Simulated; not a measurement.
**SiGeS3: one candidate of a structure search**

Aim: relax a trial structure of SiGeS3 and see where it ends.

Computed with an electronic-structure code (DFT PBE, scalar-relativistic, plane waves, PAW, unless a step's input says otherwise).

## (1) The structure to begin with

It takes space group P6/mmm (No. 191, hexagonal). Conventional cell: a = 5.836 Å, b = 5.836 Å, c = 4.170 Å, α = 90.00°, β = 90.00°, γ = 120.00°. Si (site symmetry 6/mmm) has 2 Ge at 2.09 Å in its first shell of neighbours. Ge (site symmetry 6/mmm) is surrounded by 2 Si at 2.09 Å and 6 S at 2.92 Å. Around S (site symmetry mmm) lie 4 S at 2.92 Å and 2 Ge at 2.92 Å.

Coordinates:

```
Si Ge S
1.0
     5.83581    0.00000    0.00000
    -2.91790    5.05396    0.00000
     0.00000    0.00000    4.17008
Si Ge S
1 1 3
Direct
  0.00000 0.00000 0.50000
  0.00000 0.00000 0.00000
  0.50000 0.00000 0.00000
  0.00000 0.50000 0.00000
  0.50000 0.50000 0.00000
```

A structure generator made this guess: random cell by space group and Wyckoff sites (P6/mmm, No. 191). The dimensions are guesses.

## (2) The guess as it stands, on a coarse mesh

Contents of input.yaml:

```yaml
crystal:
  lattice:
    - [5.83580648, 0.0, 0.0]
    - [-2.91790324, 5.05395666, 0.0]
    - [0.0, 0.0, 4.17008133]
  atoms:
    - { symbol: Si, position: [0.0, 0.0, 0.5] }
    - { symbol: Ge, position: [0.0, 0.0, 0.0] }
    - { symbol: S, position: [0.5, 0.0, 0.0] }
    - { symbol: S, position: [0.0, 0.5, 0.0] }
    - { symbol: S, position: [0.5, 0.5, 0.0] }
basis:
  ecutwfc: 420
kpoints:
  mp_grid: { grid: [3, 3, 4] }
hamiltonian:
  xc: pbe
scf:
  occupations: { method: gaussian, width: 0.1 }
  lower_state_search: "off"
output:
  forces: true
  stress: true
  eigenvalues: true
```

Launch:

```sh
$ dft run input.yaml --threads 1 --pin off --max-ram 2560MiB --backend cpu --events-out ev --progress --plain --runs-dir out
```

The log of the run:

```text
[... 35 lines left out ...]
SCF 1 converged in 7 iterations: F = -7630.569034 eV  dr2 = 3.81e-8
SCF converged after 7 iterations
Free energy (F): -7630.569034 eV
Harris-Foulkes:  -7630.569034 eV  (|F-HF|=1.93e-9)
Internal energy: -7630.558060 eV  (E = F + TS)
E sigma→0 (E₀):  -7630.563547 eV
Entropy (-TS):   -0.010974 eV (-2.195 meV/atom)
Fermi energy:    4.128040 eV
--- Per-component energies (eV) ---
  E_band       = -240.833809
  E_kinetic    = 454.921287
  E_local      = -3521.386659  (includes V_loc(G=0)·N_el)
  E_nonlocal   = 531.835922
  E_hartree    = 1491.083628
  E_xc         = -414.101514
  E_vxc        = -362.749084  (∫ρ·V_xc dr)
  E_paw        = -4330.303617  (= ΣΔE_a)
  E_vpaw       = -325.632418  (= ΣTr[D̂ρ^β])
  E_aug_tail   = 0.000354  (compensation charges beyond the density's cutoff)
  E_ewald      = -1842.607462
  E_smearing   = -0.010974  (= −TS)
  E_closure    = -0.000000  (closes the sum)
  Σ components = -7630.569034   (vs F -7630.569034, Δ=0.00e0)
--- Forces (eV/Å), atoms counted from 1 ---
  atom   1  Si    -0.00000000     0.00000000     0.00000000
  atom   2  Ge    -0.00000000    -0.00000000     0.00000000
  atom   3  S     -0.00000000    -0.00000000     0.00000000
  atom   4  S      0.00000000     0.00000000     0.00000000
  atom   5  S     -0.00000000     0.00000000     0.00000000
  max |Σ_I F_I| component: 5.26e-30 eV/Å
--- Stress (GPa, compression-positive) ---
      -11.365492      -0.000000       0.000000
       -0.000000     -11.365492      -0.000000
        0.000000      -0.000000      21.744727
  P = ⅓ Tr σ = -0.3288 GPa (-3.288 kbar)
--- Band table (eV; the first three rows and the last of 9) ---
  k-point 0: bands = ["-21.1715", "-21.0083", "-21.0083", "-20.9564", "-20.9564", "-9.4708", "-6.7346", "-6.7346", "-6.3325", "-1.0709", "-1.0709", "-0.6833", "-0.5057", "2.6330", "2.8783", "4.0927", "4.0927", "4.8081", "4.8081", "4.8301", "6.3711", "6.3711", "10.0508"]
  k-point 1: bands = ["-21.1615", "-21.0087", "-21.0087", "-20.9564", "-20.9564", "-9.3163", "-6.6906", "-6.6906", "-6.0091", "-2.7740", "-0.8287", "-0.8287", "-0.4406", "2.2010", "3.6346", "3.6346", "4.4289", "4.4289", "4.8624", "5.6747", "5.9981", "5.9981", "8.6040"]
  k-point 2: bands = ["-21.1514", "-21.0091", "-21.0091", "-20.9563", "-20.9563", "-9.1470", "-6.6454", "-6.6454", "-4.9117", "-4.8800", "-0.5332", "-0.5332", "-0.3730", "1.6662", "3.2385", "3.2385", "3.8251", "3.8251", "4.8953", "5.8119", "5.8119", "8.3475", "8.3475"]
  k-point 8: bands = ["-21.1513", "-21.0092", "-21.0092", "-20.9561", "-20.9561", "-7.9729", "-7.9729", "-7.2652", "-5.1965", "-4.8366", "1.1138", "1.1138", "1.4468", "1.4468", "2.6592", "2.9796", "2.9796", "3.3858", "4.8746", "5.2725", "5.2725", "5.8756", "5.8756"]
```

Run time: 4.9 s. Hardware: 1 thread of Intel Xeon at 2.50GHz (Skylake/Cascade Lake), shared host; peak memory 0.38 GiB.

The probe gives pressure -0.3 GPa, largest force 0.00 eV/Å, gap on this mesh none (metal). A cheap, loose relaxation comes first.

## (3) Rough relaxation on the coarse mesh

input.yaml: that of step 2 with these lines changed.

```diff
@@ -24 +24,6 @@
   eigenvalues: true
+relax:
+  adjacent_minimum: "off"
+  f_tol: 0.04
+  max_steps: 70
+  cell: { stress_tol: 0.4 }
```

Launch:

```sh
$ dft run input.yaml --threads 1 --pin off --max-ram 2560MiB --backend cpu --events-out ev --progress --plain --runs-dir out
```

The log of the run:

```text
Warning: RAYON_NUM_THREADS=1 ignored (pool sized by the plan → 1); use --threads N
Engine: dft, x86_64-unknown-linux-gnu
Pseudopotentials: kind: paw
Pseudopotential: Si, paw, valence charge 4, recommended cutoff 420 eV (normal), Si.paw
Pseudopotential: Ge, paw, valence charge 14, recommended cutoff 420 eV (normal), Ge.paw
Pseudopotential: S, paw, valence charge 6, recommended cutoff 420 eV (normal), S.paw
Functional definition: PBE
  parameter kappa = 0.804
  parameter beta = 0.06672455060314922
  exchange = pbe_x(kappa = kappa, mu = beta*pi^2/3)
  correlation = pbe_c(beta = beta)
Crystal: 5 atoms, lattice volume = 122.992 Å³
Basis set: ecut = 420 eV, 2353 PW (Γ), exchange–correlation on 80×80×60 points (8 copies of the dense FFT grid, shifted against one another)
Bands: 23, of which v1, the nominal top of the filled ones, is band 18 counted from 1 (17 counted from 0)
Symmetry: 24 space group operations
Space group: P6/mmm (ITA 191), of the structure as read, at distance tolerance 5.0e-5 Å
k-points: 9 of 36
Non-local potential: Si, projectors of the file, l = 0: 2, l = 1: 2, l = 2: 2
Non-local potential: Ge, projectors of the file, l = 0: 2, l = 1: 2, l = 2: 3, l = 3: 1
Non-local potential: S, projectors of the file, l = 0: 2, l = 1: 2, l = 2: 2
PAW form: soft (Blöchl's): semilocal exchange-correlation on the pseudo side does not see the compensation charge
PAW one-centre angular grid: Si, 110 points (default); XC on 64 Gauss nodes
PAW one-centre angular grid: Ge, 590 points (default); XC on 64 Gauss nodes
PAW one-centre angular grid: S, 110 points (default); XC on 64 Gauss nodes
Initial density: superposition of atomic densities (neutral atoms: chi_scale 0, normalization atom), corrected by the library's trained network
Initial wavefunctions: pseudopotential atomic-orbital guess
Functional: x = pbe(κ = 0.804, μ = 0.2195149727645171), c = pbe(β = 0.06672455060314922)
SCF iter   1: F=—  HF=-7630.573735 eV  |F-HF|=—  |Δ(HF+E_count)|=         —  Δρ=5.38e-3  dr2=2.81e-2  ethr=1.77e-3  ⟨swp⟩=6.7  Hψ=1041  notcnv=0
preconditioner: auto → LDOS  [metal: Δε(μ)=0.095 eV  Ē_g=6.946 eV  σ=0.100 eV  W_gap=0.49  n_scr=26 (ndim 8)  ℏωp=17.1 eV  f_vac=0.043  D(μ)=2.27/eV (n_scr^D=8)  β→1.0]
SCF iter   2: F=—  HF=-7630.570149 eV  |F-HF|=—  |Δ(HF+E_count)|=   3.59e-3  Δρ=2.06e-3  dr2=4.22e-3  ethr=7.80e-5  ⟨swp⟩=2.0  Hψ=414  notcnv=0  defer=1
SCF iter   3: F=—  HF=-7630.569159 eV  |F-HF|=—  |Δ(HF+E_count)|=   9.90e-4  Δρ=4.27e-4  dr2=5.78e-4  ethr=1.17e-5  ⟨swp⟩=2.0  Hψ=350  notcnv=0  defer=1
SCF iter   4: F=—  HF=-7630.569063 eV  |F-HF|=—  |Δ(HF+E_count)|=   9.65e-5  Δρ=2.15e-4  dr2=1.78e-4  ethr=1.61e-6  ⟨swp⟩=2.0  Hψ=348  notcnv=0  defer=1
SCF iter   5: F=—  HF=-7630.569058 eV  |F-HF|=—  |Δ(HF+E_count)|=   5.04e-6  Δρ=8.41e-5  dr2=1.35e-5  ethr=4.96e-7  ⟨swp⟩=2.2  Hψ=268  notcnv=0  defer=3
SCF iter   6: F=—  HF=-7630.569034 eV  |F-HF|=—  |Δ(HF+E_count)|=   2.33e-5  Δρ=2.43e-5  dr2=1.33e-6  ethr=3.76e-8  ⟨swp⟩=2.0  Hψ=342  notcnv=0  defer=2
SCF iter   7: F=-7630.569034 eV  HF=-7630.569034 eV  |F-HF|=1.95e-9  |Δ(HF+E_count)|=   3.15e-8  Δρ=7.32e-6  dr2=3.81e-8  ethr=2.78e-10  ⟨swp⟩=6.6  Hψ=1045  notcnv=0
SCF 1 converged in 7 iterations: F = -7630.569034 eV  dr2 = 3.81e-8
relax step   1: F+E_penalty+E_count = -7630.56903428 eV  Δ(F+E_penalty+E_count) = +0.000e0 eV  max|allowed force component| = 5.180e-30 eV/Å  Δτ_max = 0.0000 Å  P = -0.329 GPa  Ω = 122.992 Å³  (7 SCF iters, dr2 threshold 1.00e-7 eV, accepted)
Crystal: 5 atoms, lattice volume = 119.349 Å³
Basis set: ecut = 420 eV, 2319 PW (Γ), exchange–correlation on 80×80×60 points (8 copies of the dense FFT grid, shifted against one another)
Initial density: handed on by an earlier stage of this run
Initial wavefunctions: those handed on with the density
iter 1 solved again at ethr=6.50e-4 eV; its pass at ethr=3.10e-3 eV (dr2=2.34e-1 eV) is discarded
SCF iter   1: F=—  HF=-7631.746750 eV  |F-HF|=—  |Δ(HF+E_count)|=         —  Δρ=8.25e-3  dr2=2.37e-1  ethr=6.50e-4  ⟨swp⟩=1.0  Hψ=1280  notcnv=0
preconditioner: auto → LDOS  [metal: Δε(μ)=0.053 eV  Ē_g=7.237 eV  σ=0.100 eV  W_gap=0.28  n_scr=20 (ndim 8)  ℏωp=17.3 eV  f_vac=0.040  D(μ)=2.60/eV (n_scr^D=20)  β→1.0]
SCF iter   2: F=—  HF=-7631.715036 eV  |F-HF|=—  |Δ(HF+E_count)|=   3.17e-2  Δρ=4.43e-3  dr2=6.07e-2  ethr=6.50e-4  ⟨swp⟩=2.9  Hψ=354  notcnv=0
SCF iter   3: F=—  HF=-7631.704163 eV  |F-HF|=—  |Δ(HF+E_count)|=   1.09e-2  Δρ=3.93e-4  dr2=3.13e-4  ethr=1.69e-4  ⟨swp⟩=1.3  Hψ=287  notcnv=0
SCF iter   4: F=—  HF=-7631.704246 eV  |F-HF|=—  |Δ(HF+E_count)|=   8.31e-5  Δρ=7.67e-5  dr2=5.53e-6  ethr=8.68e-7  ⟨swp⟩=2.0  Hψ=300  notcnv=0
SCF iter   5: F=—  HF=-7631.704250 eV  |F-HF|=—  |Δ(HF+E_count)|=   4.28e-6  Δρ=2.81e-5  dr2=1.23e-6  ethr=1.39e-9  ⟨swp⟩=8.6  Hψ=1140  notcnv=0
SCF iter   6: F=-7631.704250 eV  HF=-7631.704250 eV  |F-HF|=4.85e-8  |Δ(HF+E_count)|=   2.13e-8  Δρ=9.14e-6  dr2=7.86e-8  ethr=1.39e-9  ⟨swp⟩=6.0  Hψ=883  notcnv=0
SCF 2 converged in 6 iterations: F = -7631.704250 eV  dr2 = 7.86e-8
relax step   2: F+E_penalty+E_count = -7631.70425033 eV  Δ(F+E_penalty+E_count) = -1.135e0 eV  max|allowed force component| = 2.235e-30 eV/Å  Δτ_max = 0.0000 Å  P = -1.273 GPa  Ω = 119.349 Å³  energy of the carried Pulay correction = +2.929e-4 eV  (6 SCF iters, dr2 threshold 5.00e-7 eV, accepted)
Crystal: 5 atoms, lattice volume = 110.963 Å³
Basis set: ecut = 420 eV, 2181 PW (Γ), exchange–correlation on 80×80×60 points (8 copies of the dense FFT grid, shifted against one another)
iter 1 solved again at ethr=1.97e-4 eV; its pass at ethr=3.10e-3 eV (dr2=7.09e-2 eV) is discarded
SCF iter   1: F=—  HF=-7632.108760 eV  |F-HF|=—  |Δ(HF+E_count)|=         —  Δρ=5.60e-3  dr2=7.37e-2  ethr=1.97e-4  ⟨swp⟩=1.1  Hψ=1324  notcnv=0
preconditioner: auto → LDOS  [metal: Δε(μ)=0.090 eV  Ē_g=7.662 eV  σ=0.100 eV  W_gap=0.46  n_scr=20 (ndim 8)  ℏωp=18.0 eV  f_vac=0.044  D(μ)=2.46/eV (n_scr^D=20)  β→1.0]
SCF iter   2: F=—  HF=-7632.098270 eV  |F-HF|=—  |Δ(HF+E_count)|=   1.05e-2  Δρ=3.65e-3  dr2=4.67e-2  ethr=1.97e-4  ⟨swp⟩=2.1  Hψ=361  notcnv=0
SCF iter   3: F=—  HF=-7632.092162 eV  |F-HF|=—  |Δ(HF+E_count)|=   6.11e-3  Δρ=5.59e-4  dr2=5.44e-4  ethr=1.30e-4  ⟨swp⟩=1.8  Hψ=291  notcnv=0
SCF iter   4: F=—  HF=-7632.092185 eV  |F-HF|=—  |Δ(HF+E_count)|=   2.29e-5  Δρ=1.68e-4  dr2=3.09e-5  ethr=1.51e-6  ⟨swp⟩=2.1  Hψ=375  notcnv=0
SCF iter   5: F=—  HF=-7632.092267 eV  |F-HF|=—  |Δ(HF+E_count)|=   8.16e-5  Δρ=5.57e-5  dr2=3.39e-6  ethr=8.57e-8  ⟨swp⟩=2.0  Hψ=366  notcnv=0
SCF iter   6: F=-7632.092265 eV  HF=-7632.092265 eV  |F-HF|=1.26e-7  |Δ(HF+E_count)|=   1.61e-6  Δρ=1.26e-5  dr2=1.17e-7  ethr=1.39e-9  ⟨swp⟩=7.7  Hψ=1023  notcnv=0
SCF 3 converged in 6 iterations: F = -7632.092265 eV  dr2 = 1.17e-7
relax step   3: F+E_penalty+E_count = -7632.09226507 eV  Δ(F+E_penalty+E_count) = -3.880e-1 eV  max|allowed force component| = 7.047e-30 eV/Å  Δτ_max = 0.0000 Å  P = +2.526 GPa  Ω = 110.963 Å³  energy of the carried Pulay correction = +9.181e-4 eV  (6 SCF iters, dr2 threshold 5.00e-7 eV, accepted)
[... 11 lines left out ...]
relax step   4: F+E_penalty+E_count = -7632.14291925 eV  Δ(F+E_penalty+E_count) = -5.065e-2 eV  max|allowed force component| = 2.848e-30 eV/Å  Δτ_max = 0.0000 Å  P = +1.098 GPa  Ω = 114.087 Å³  energy of the carried Pulay correction = +7.086e-4 eV  (6 SCF iters, dr2 threshold 5.00e-7 eV, accepted)
[... 10 lines left out ...]
relax step   5: F+E_penalty+E_count = -7632.17737009 eV  Δ(F+E_penalty+E_count) = -3.445e-2 eV  max|allowed force component| = 1.996e-30 eV/Å  Δτ_max = 0.0000 Å  P = +0.442 GPa  Ω = 116.961 Å³  energy of the carried Pulay correction = +5.328e-4 eV  (5 SCF iters, dr2 threshold 5.00e-7 eV, accepted)
[... 12 lines left out ...]
relax step   6: F+E_penalty+E_count = -7632.18800656 eV  Δ(F+E_penalty+E_count) = -1.064e-2 eV  max|allowed force component| = 7.363e-30 eV/Å  Δτ_max = 0.0000 Å  P = +0.151 GPa  Ω = 119.755 Å³  energy of the carried Pulay correction = +3.651e-4 eV  (7 SCF iters, dr2 threshold 5.00e-7 eV, accepted)
[... 13 lines left out ...]
relax step   7: F+E_penalty+E_count = -7632.19574328 eV  Δ(F+E_penalty+E_count) = -7.737e-3 eV  max|allowed force component| = 4.759e-30 eV/Å  Δτ_max = 0.0000 Å  P = +0.262 GPa  Ω = 119.755 Å³  stress off target by 5.22e-1 GPa  SCF on the basis re-selected at this cell (its energy is not comparable with the rows above)  (8 SCF iters)
[... 13 lines left out ...]
relax step   8: F+E_penalty+E_count = -7632.19718895 eV  Δ(F+E_penalty+E_count) = -1.446e-3 eV  max|allowed force component| = 1.742e-30 eV/Å  Δτ_max = 0.0000 Å  P = -0.122 GPa  Ω = 122.493 Å³  energy of the carried Pulay correction = -1.966e-4 eV  (7 SCF iters, dr2 threshold 5.00e-7 eV, accepted)
iter 1 solved again at ethr=3.59e-7 eV; its pass at ethr=3.10e-3 eV (dr2=1.29e-4 eV) is discarded
SCF iter   1: F=—  HF=-7632.189221 eV  |F-HF|=—  |Δ(HF+E_count)|=         —  Δρ=4.36e-4  dr2=1.02e-5  ethr=3.59e-7  ⟨swp⟩=3.0  Hψ=1591  notcnv=0
preconditioner: auto → LDOS  [metal: Δε(μ)=0.075 eV  Ē_g=7.327 eV  σ=0.100 eV  W_gap=0.40  n_scr=20 (ndim 8)  ℏωp=17.1 eV  f_vac=0.087  D(μ)=7.05/eV (n_scr^D=70)  β→1.0]
SCF iter   2: F=—  HF=-7632.197428 eV  |F-HF|=—  |Δ(HF+E_count)|=   8.21e-3  Δρ=3.60e-5  dr2=4.99e-6  ethr=2.85e-8  ⟨swp⟩=2.0  Hψ=323  notcnv=0
SCF iter   3: F=—  HF=-7632.197422 eV  |F-HF|=—  |Δ(HF+E_count)|=   5.98e-6  Δρ=1.38e-5  dr2=3.18e-7  ethr=1.39e-8  ⟨swp⟩=1.7  Hψ=311  notcnv=0
SCF iter   4: F=—  HF=-7632.197429 eV  |F-HF|=—  |Δ(HF+E_count)|=   7.07e-6  Δρ=6.52e-6  dr2=6.96e-8  ethr=8.85e-10  ⟨swp⟩=2.1  Hψ=346  notcnv=0
SCF iter   5: F=—  HF=-7632.197429 eV  |F-HF|=—  |Δ(HF+E_count)|=   2.71e-8  Δρ=1.69e-6  dr2=5.64e-9  ethr=1.93e-10  ⟨swp⟩=2.0  Hψ=325  notcnv=0
SCF iter   6: F=-7632.197429 eV  HF=-7632.197429 eV  |F-HF|=5.58e-10  |Δ(HF+E_count)|=   1.31e-8  Δρ=5.11e-7  dr2=1.06e-9  ethr=8.89e-12  ⟨swp⟩=4.4  Hψ=732  notcnv=0
SCF 9 converged in 6 iterations: F = -7632.197429 eV  dr2 = 1.06e-9
relax step   9: F+E_penalty+E_count = -7632.19742930 eV  Δ(F+E_penalty+E_count) = -2.404e-4 eV  max|allowed force component| = 1.348e-30 eV/Å  Δτ_max = 0.0000 Å  P = -0.120 GPa  Ω = 122.493 Å³  stress off target by 3.83e-1 GPa  SCF on the basis re-selected at this cell (its energy is not comparable with the rows above)  (6 SCF iters)
basis re-selected at this cell: Δ(F+E_penalty+E_count) = -2.404e-4 eV, ΔP = +0.001 GPa vs the last step (what re-selecting the basis moved, of the pressure what is left beyond the Pulay correction that the steps carried, after the strain that the cell walked since its last selection, with what the two solves' SCF thresholds leave and, on support functions, any second-order correction that the steps lacked; it is no measure of the basis error at this ecutwfc). This SCF's stress stands 3.83e-1 GPa from its target on what of the cell is left free (relax.cell.stress_tol is 4.00e-1 GPa) and its largest allowed force component is 1.35e-30 eV/Å (relax.f_tol is 4.00e-2 eV/Å): within both
SCF converged after 6 iterations
Free energy (F): -7632.197429 eV
Harris-Foulkes:  -7632.197429 eV  (|F-HF|=5.58e-10)
Internal energy: -7632.162173 eV  (E = F + TS)
E sigma→0 (E₀):  -7632.179801 eV
Entropy (-TS):   -0.035256 eV (-7.051 meV/atom)
Fermi energy:    4.470553 eV
--- Per-component energies (eV) ---
  E_band       = -224.534676
  E_kinetic    = 458.219841
  E_local      = -3694.793657  (includes V_loc(G=0)·N_el)
  E_nonlocal   = 530.771346
  E_hartree    = 1585.738685
  E_xc         = -416.172874
  E_vxc        = -365.532237  (∫ρ·V_xc dr)
  E_paw        = -4329.673730  (= ΣΔE_a)
  E_vpaw       = -324.678962  (= ΣTr[D̂ρ^β])
  E_aug_tail   = 0.000331  (compensation charges beyond the density's cutoff)
  E_ewald      = -1766.252116
  E_smearing   = -0.035256  (= −TS)
  E_closure    = -0.000000  (closes the sum)
  Σ components = -7632.197429   (vs F -7632.197429, Δ=0.00e0)
--- Forces (eV/Å), atoms counted from 1 ---
  atom   1  Si     0.00000000    -0.00000000     0.00000000
  atom   2  Ge    -0.00000000     0.00000000     0.00000000
  atom   3  S      0.00000000     0.00000000     0.00000000
  atom   4  S     -0.00000000     0.00000000     0.00000000
  atom   5  S     -0.00000000    -0.00000000     0.00000000
  max |Σ_I F_I| component: 1.48e-30 eV/Å
--- Stress (GPa, compression-positive) ---
        0.010591       0.000000      -0.000000
       -0.000000       0.010591       0.000000
       -0.000000       0.000000      -0.382660
  P = ⅓ Tr σ = -0.1205 GPa (-1.205 kbar)
--- Band table (eV; the first three rows and the last of 9) ---
  k-point 0: bands = ["-19.9990", "-19.9990", "-19.9702", "-19.9442", "-19.9442", "-10.1413", "-6.2766", "-6.2766", "-4.2328", "-1.5420", "-1.3400", "-1.3400", "-0.1334", "0.7383", "3.2086", "4.1473", "4.1473", "5.4934", "5.4934", "6.0377", "7.4723", "7.4723", "9.5454"]
  k-point 1: bands = ["-19.9990", "-19.9990", "-19.9690", "-19.9443", "-19.9443", "-10.1060", "-6.2677", "-6.2677", "-4.0212", "-1.8076", "-1.5301", "-1.2762", "-1.2762", "1.8321", "3.9890", "3.9890", "4.3052", "5.0135", "5.0135", "6.0430", "7.3323", "7.3323", "10.5183"]
  k-point 2: bands = ["-19.9990", "-19.9990", "-19.9677", "-19.9443", "-19.9443", "-10.0697", "-6.2587", "-6.2587", "-3.5413", "-2.9382", "-1.5181", "-1.2089", "-1.2089", "1.7951", "3.8420", "3.8420", "4.6049", "4.6049", "6.0483", "7.2784", "7.2784", "7.6618", "7.8058"]
  k-point 8: bands = ["-19.9982", "-19.9982", "-19.9668", "-19.9444", "-19.9444", "-8.5237", "-8.5237", "-7.2545", "-3.6642", "-3.3003", "0.6585", "0.6585", "1.5658", "1.5658", "3.6365", "3.7611", "3.7611", "4.0231", "5.5238", "5.8530", "5.8530", "7.4647", "7.4647"]
--- Relaxed structure (7 steps of the walk, 7 accepted, 2 SCFs on fresh bases) ---
  F+E_penalty+E_count = -7632.19742930 eV   max|allowed force component| = 1.348e-30 eV/Å   (the final SCF, on the basis selected at the relaxed cell)
  cell:  # Å, volume = 122.4926 Å³
    - [5.361907775922458, -1.3268305993531054e-32, -1.0643042182687156e-17]
    - [-2.680953887961229, 4.643548346698168, 5.321521091343574e-18]
    - [-7.605178764374614e-18, -2.583921724682328e-33, 4.9197224030735764]
  atoms:
    - { symbol: Si, position: [-2.8888949165808538e-34, -8.63767044229893e-35, 0.49999999999999994] }
    - { symbol: Ge, position: [1.3423236742562728e-34, 6.60527739705212e-35, -7.418412301374843e-68] }
    - { symbol: S, position: [0.5, -1.3718653055415947e-34, 0.0] }
    - { symbol: S, position: [-2.7755575615628914e-17, 0.49999999999999994, 0.0] }
    - { symbol: S, position: [0.5, 0.49999999999999994, 0.0] }
```

Run time: 43 s. Hardware: 1 thread of Intel Xeon at 2.50GHz (Skylake/Cascade Lake), shared host; peak memory 0.4 GiB.

Step by step:

```
step  energy from step 1 (eV/cell)  largest force component (eV/Å)  pressure (GPa)  volume (Å³)
   1                        0.0000                          0.0000           -0.33       122.99
   2                       -1.1352                          0.0000           -1.27       119.35
   3                       -1.5232                          0.0000            2.53       110.96
   4                       -1.5739                          0.0000            1.10       114.09
   5                       -1.6083                          0.0000            0.44       116.96
   6                       -1.6190                          0.0000            0.15       119.75
   7                       -1.6267                          0.0000            0.26       119.75
   8                       -1.6282                          0.0000           -0.12       122.49
   9                       -1.6284                          0.0000           -0.12       122.49
```

Step 1 is the start. Steps 7, 9 each repeat the geometry before them on a plane-wave basis chosen anew, so the energy can jump there without any move.

|  | before | after | change |
| --- | --- | --- | --- |
| a (Å) | 5.836 | 5.362 | -8.1 % |
| b (Å) | 5.836 | 5.362 | -8.1 % |
| c (Å) | 4.170 | 4.920 | +18.0 % |
| volume (Å³/atom) | 24.60 | 24.50 | -0.4 % |
| shortest distance (Å) | 2.085 | 2.460 | +18.0 % |
| space group (0.01 Å) | P6/mmm | P6/mmm | same |

The run keeps the 24 symmetry operations of the start, so it could not have lowered the symmetry.

(Part 1 of 2 ends here.)
